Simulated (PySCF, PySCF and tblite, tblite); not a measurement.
# C₅H₁₁NS: a path driven as rotation about a bond, and NMR exchange, part 2 of 2

PySCF and tblite. Atoms count from 0. Earlier steps stand in the parts before.

## Step 7: Shieldings, saddle of leg 1: PBE0/pcSseg-1

Job settings and geometry (Å):

```
{"job": {"kind": "nmr", "xc": "PBE0", "basis": "pcSseg-1", "pop": false}, "charge": 0, "multiplicity": 1}
C     -2.110031    -1.164267    -0.341836
C     -1.447079     0.193511    -0.189022
N      0.003981     0.277220    -0.026657
C      0.448650     1.654865     0.082425
C      0.897170    -0.715959     0.110558
C      2.326758    -0.315021     0.343987
S      0.586982    -2.333152     0.034792
H     -1.729564    -1.697099    -1.206757
H     -1.967207    -1.781467     0.538370
H     -3.176905    -0.994220    -0.478491
H     -1.691469     0.790092    -1.078242
H     -1.889483     0.696172     0.682454
H      1.274498     1.855816    -0.600076
H      0.772150     1.887719     1.100210
H     -0.371400     2.321383    -0.173871
H      2.729612     0.225392    -0.512742
H      2.427049     0.315056     1.227018
H      2.916290    -1.216041     0.487884
```

What it wrote:

```text
coarse grid: 14936 points
cycle   1  E = -649.4652154400  dE =  8.217e-01  |g| = 4.961e-01  |ddm| = 3.711e+00
cycle   2  E = -649.3246118048  dE =  1.406e-01  |g| = 8.930e-01  |ddm| = 1.790e+00
cycle   3  E = -649.5342360567  dE = -2.096e-01  |g| = 1.763e-01  |ddm| = 1.239e+00
cycle   4  E = -649.5419395202  dE = -7.703e-03  |g| = 3.899e-02  |ddm| = 2.193e-01
cycle   5  E = -649.5423366946  dE = -3.972e-04  |g| = 6.525e-03  |ddm| = 5.569e-02
cycle   6  E = -649.5423470808  dE = -1.039e-05  |g| = 2.651e-03  |ddm| = 1.143e-02
cycle   7  E = -649.5423485243  dE = -1.443e-06  |g| = 8.778e-04  |ddm| = 2.665e-03
final grid: 137872 points
cycle   8  E = -649.5859295482  dE = -4.185e-05  |g| = 1.069e-02  |ddm| = 3.447e-02
cycle   9  E = -649.5858766809  dE =  5.287e-05  |g| = 1.741e-02  |ddm| = 2.903e-02
cycle  10  E = -649.5859567914  dE = -8.011e-05  |g| = 3.251e-03  |ddm| = 2.252e-02
cycle  11  E = -649.5859593841  dE = -2.593e-06  |g| = 2.085e-04  |ddm| = 3.203e-03
cycle  12  E = -649.5859593946  dE = -1.043e-08  |g| = 7.938e-05  |ddm| = 4.660e-04
cycle  13  E = -649.5859593963  dE = -1.773e-09  |g| = 3.436e-05  |ddm| = 1.601e-04
cycle  14  E = -649.5859593965  dE = -2.090e-10  |g| = 9.581e-06  |ddm| = 2.764e-05
converged SCF energy = -649.5859593965

GIAO shielding tensors (ppm)
atom      isotropic    diamagn.    paramagn.     s11        s22        s33       span
  0 C      164.384     244.253     -79.869    154.667    160.282    178.205     23.538
  1 C      126.811     245.404    -118.593     90.141    126.448    163.845     73.704
  2 N      110.311     333.321    -223.010    -18.033    166.385    182.581    200.614
  3 C      143.180     247.495    -104.315    117.570    131.685    180.286     62.716
  4 C      -22.773     253.809    -276.582   -171.143    -13.168    115.993    287.136
  5 C      145.880     249.999    -104.118    110.997    146.456    180.188     69.192
  6 S      161.055    1059.056    -898.001   -264.593    176.341    571.417    836.010
  7 H       28.703      29.598      -0.894     23.529     29.529     33.052      9.522
  8 H       28.583      29.625      -1.043     23.112     29.625     33.011      9.899
  9 H       30.654      27.296       3.358     26.123     28.090     37.749     11.626
 10 H       28.111      31.234      -3.123     22.726     29.045     32.563      9.837
 11 H       28.043      31.097      -3.054     22.795     28.799     32.533      9.739
 12 H       28.535      31.209      -2.674     24.346     27.699     33.558      9.212
 13 H       28.599      30.887      -2.288     24.888     26.810     34.098      9.210
 14 H       29.253      30.810      -1.556     25.017     28.646     34.097      9.080
 15 H       29.205      30.187      -0.983     25.186     28.780     33.648      8.463
 16 H       29.324      30.370      -1.046     24.949     29.304     33.719      8.770
 17 H       28.750      29.723      -0.974     23.942     30.203     32.104      8.161
```

It took 30 s on 1 thread of Arm Neoverse V1, shared host; peak memory 0.86 GiB.

Key values: HOMO -5.45 eV, LUMO -0.46 eV; dipole 5.02 D.

The fields below are evaluated on a grid from the run's orbitals.

Frontier orbitals at PBE0/pcSseg-1, with the share of their density that lies nearest to each atom:

```tsv
orbital	energy (eV)	lies on
HOMO	-5.45	S6 77 %
LUMO	-0.46	C4 41 %; S6 27 %; N2 14 %
```

ELF in a plane through or near 10 of the atoms.

Ten even steps from ' ' (0.00) to '@' (1.00):
```
                                                        
                                                        
                                                        
                        ++%%##..                        
                      ::@@@@@@==                        
                    ..--@@@@@@--                        
                ..--++::::@@++  ..--..                  
                ..==##::==++....++**==                  
                    --==%%%%****..::==....**%%++        
            ..::--::    ++..++%%::--%%++%%@@@@@@--      
            ::++**++++==##%%++++++@@**--@@@@@@@@++      
            ::==::==%%**++--::  ..==..==**%%@@##..      
          ..++%%%%++****++%%++==  ..****--....          
          --@@@@@@%%..::##====%%++  ::--..              
          --@@@@@@++  ******++##@@--                    
            **%%++  ..%%@@::::%%%%++                    
                    ++%%@@%%##**++--                    
                    --****++--..                        
                      ..::..                            
                                                        
```
The map spans 11.9 Å across and 10.0 Å up, centred on the molecule. Atoms in the plane (x, y in Å): C0 (2.4, -0.6), C1 (1.4, 0.5), N2 (-0.1, 0.3), C3 (-0.8, 1.5), C4 (-0.7, -0.9), C5 (-2.2, -0.9), S6 (0.0, -2.4), H9 (3.4, -0.2), H14 (-0.2, 2.3), H17 (-2.6, -1.9).

log10 of the density (e/Å³) in the same plane.

Ten even steps from ' ' (-4.0) to '@' (1.6):
```
                                                        
                                                        
                    ....::::....                        
                ..::::--====----::..                    
              ..::--==++++**++==--::::....              
            ..::--==++****##**++==----::::..            
            ..--==++**######**++++++++==--::..          
          ..::--==++##%%@@##**********==----::....      
        ..::--====++****##########%%**++++++==--::..    
      ..::--==++++++++**##%%%%########********==--..    
      ..::==++**##******######****##########**++--::    
      ..::==++**%%@@####@@##**++++**##%%##**++==--..    
      ..::==++**############****++++******++==--::..    
      ..::==++**##******######****++++++++==--::..      
        ::--==++**++++**##@@@@##**++==----::::..        
        ..::--======++**######****==----::....          
          ....::----==++******++++==--::..              
                ..::--==========--::::                  
                  ..::----------::..                    
                      ..............                    
```
The map spans 11.9 Å across and 10.0 Å up, centred on the molecule. Atoms in the plane (x, y in Å): C0 (2.4, -0.6), C1 (1.4, 0.5), N2 (-0.1, 0.3), C3 (-0.8, 1.5), C4 (-0.7, -0.9), C5 (-2.2, -0.9), S6 (0.0, -2.4), H9 (3.4, -0.2), H14 (-0.2, 2.3), H17 (-2.6, -1.9).

On the surface of density 0.002 e/bohr³ the electrostatic potential runs from -1.59 V near S6 to 1.23 V near H14.

## Step 8: The path in numbers

Job settings and geometry (Å):

```
{"job": {"smiles": "CCN(C)C(C)=S", "charge": 0, "mult": 1, "motion": "rotation", "what": "single bond", "atoms": [1, 2], "drives": [{"terms": [["t", [0, 1, 2, 3], 0.16666666666666666], ["t", [0, 1, 2, 4], 0.16666666666666666], ["t", [10, 1, 2, 3], 0.16666666666666666], ["t", [10, 1, 2, 4], 0.16666666666666666], ["t", [11, 1, 2, 3], 0.16666666666666666], ["t", [11, 1, 2, 4], 0.16666666666666666]], "by": -120, "n": 8}], "study": "path", "level": {"kind": "nmr", "xc": "PBE0", "basis": "pcSseg-1"}, "fields": [100, 500, 800], "first": 4, "seed": 292, "kind": "path"}, "charge": 0, "multiplicity": 1}
C     -2.166950    -0.702572     0.231036
C     -1.271360    -0.022461    -0.800235
N      0.051440     0.239970    -0.272677
C      0.208140     1.400624     0.571696
C      1.053525    -0.631937    -0.463116
C      2.382656    -0.312598     0.145655
S      0.873332    -2.016224    -1.340977
H     -1.730923    -1.654405     0.523254
H     -2.283525    -0.082070     1.117218
H     -3.147796    -0.887398    -0.197260
H     -1.156760    -0.674409    -1.669151
H     -1.709178     0.925522    -1.124674
H      1.016591     2.040343     0.211592
H      0.426526     1.117694     1.604832
H     -0.715147     1.974671     0.560311
H      2.767233     0.634523    -0.233014
H      2.308390    -0.241330     1.230891
H      3.085046    -1.101624    -0.107038
```

What it wrote:

```text
stationary points (kcal/mol above the start)
  n  kind          group   xTB      DFT    lowest mode
  0  minimum      C1       0.00     0.00      49.7
  1  saddle       C1       7.91    11.08     -58.4
  2  minimum      C1       0.00     0.00      49.6

GFN2-xTB energies: T/K, barrier G, reaction G (kcal/mol), k forward, k back (1/s)
 150.00     8.26    -0.00       2.91       2.87
 200.00     8.39    -0.00   2.82e+03   2.79e+03
 250.00     8.54    -0.00   1.77e+05   1.76e+05
 298.15     8.70    -0.00    2.6e+06   2.58e+06
 350.00     8.88    -0.00   2.07e+07   2.06e+07
 400.00     9.07    -0.00   9.28e+07   9.23e+07
 500.00     9.46    -0.00   7.66e+08   7.63e+08

PBE0/pcSseg-1 + D3(BJ) energies: T/K, barrier G, reaction G (kcal/mol), k forward, k back (1/s)
 150.00    11.43    -0.00   6.86e-05   6.76e-05
 200.00    11.57    -0.00      0.953      0.943
 250.00    11.72    -0.00        296        294
 298.15    11.88    -0.00   1.22e+04   1.21e+04
 350.00    12.06    -0.00   2.15e+05   2.14e+05
 400.00    12.24    -0.00   1.71e+06    1.7e+06
 500.00    12.63    -0.00   3.13e+07   3.12e+07
```

Barriers by level (kcal/mol; entropies in cal/(mol K)). Zero-point and thermal terms come from xTB in every row. ΔG‡ leaves symmetry out; the rate counts one path; effective ΔG‡, where given, is the barrier that would give that rate by Eyring's equation alone:

```tsv
level	ΔE‡	with zero-point	ΔH‡	ΔS‡	ΔG‡ (298 K)	ΔE of reaction	k at 298 K (1/s)	effective ΔG‡
GFN2-xTB	7.91	8.03	7.43	-4.3	8.70	0.00	2.6e+06	8.70
PBE0/pcSseg-1 + D3(BJ)	11.08	11.21	10.60	-4.3	11.88	0.00	1.2e+04	11.88
```

Sites that the driver pairs across this motion, and where their lines would merge (no couplings; faster rotations or exchange between molecules can average them sooner):

```tsv
nucleus	sites: shielding (ppm)	proton frequency (MHz)	spread (Hz)	coalescence (K)	lines at 298 K
¹H	H10: 25.83; H11: 29.05	100	322	260	1
¹H	H10: 25.83; H11: 29.05	500	1608	280	1
¹H	H10: 25.83; H11: 29.05	800	2572	287	1
```

## Step 9: Summary of results

What follows sums up all 2 parts.

```
                        quantity                               value
barrier (PBE0/pcSseg-1 + D3(BJ))  ΔE‡ 11.1, ΔG‡(298 K) 11.9 kcal/mol
              barrier (GFN2-xTB)                    ΔE‡ 7.9 kcal/mol
                   rate at 298 K                         1.2e+04 s⁻¹
                 end of the path   the start, renumbered or mirrored
           coalescence of ¹H H10                    287 K at 800 MHz
```

**Reading.** The barrier is 11.1 kcal/mol at the DFT level (xTB: 7.9); with thermal terms and the count of paths the DFT value gives a rate of 1.2e+04 s⁻¹ at 298 K. An error of 1.4 kcal/mol changes that rate tenfold. The ¹H lines of H10 and its partners, 2572 Hz apart at 800 MHz, merge at 287 K, so by this path alone the exchange at 298 K is intermediate, with broad lines, for them; other paths were not followed.
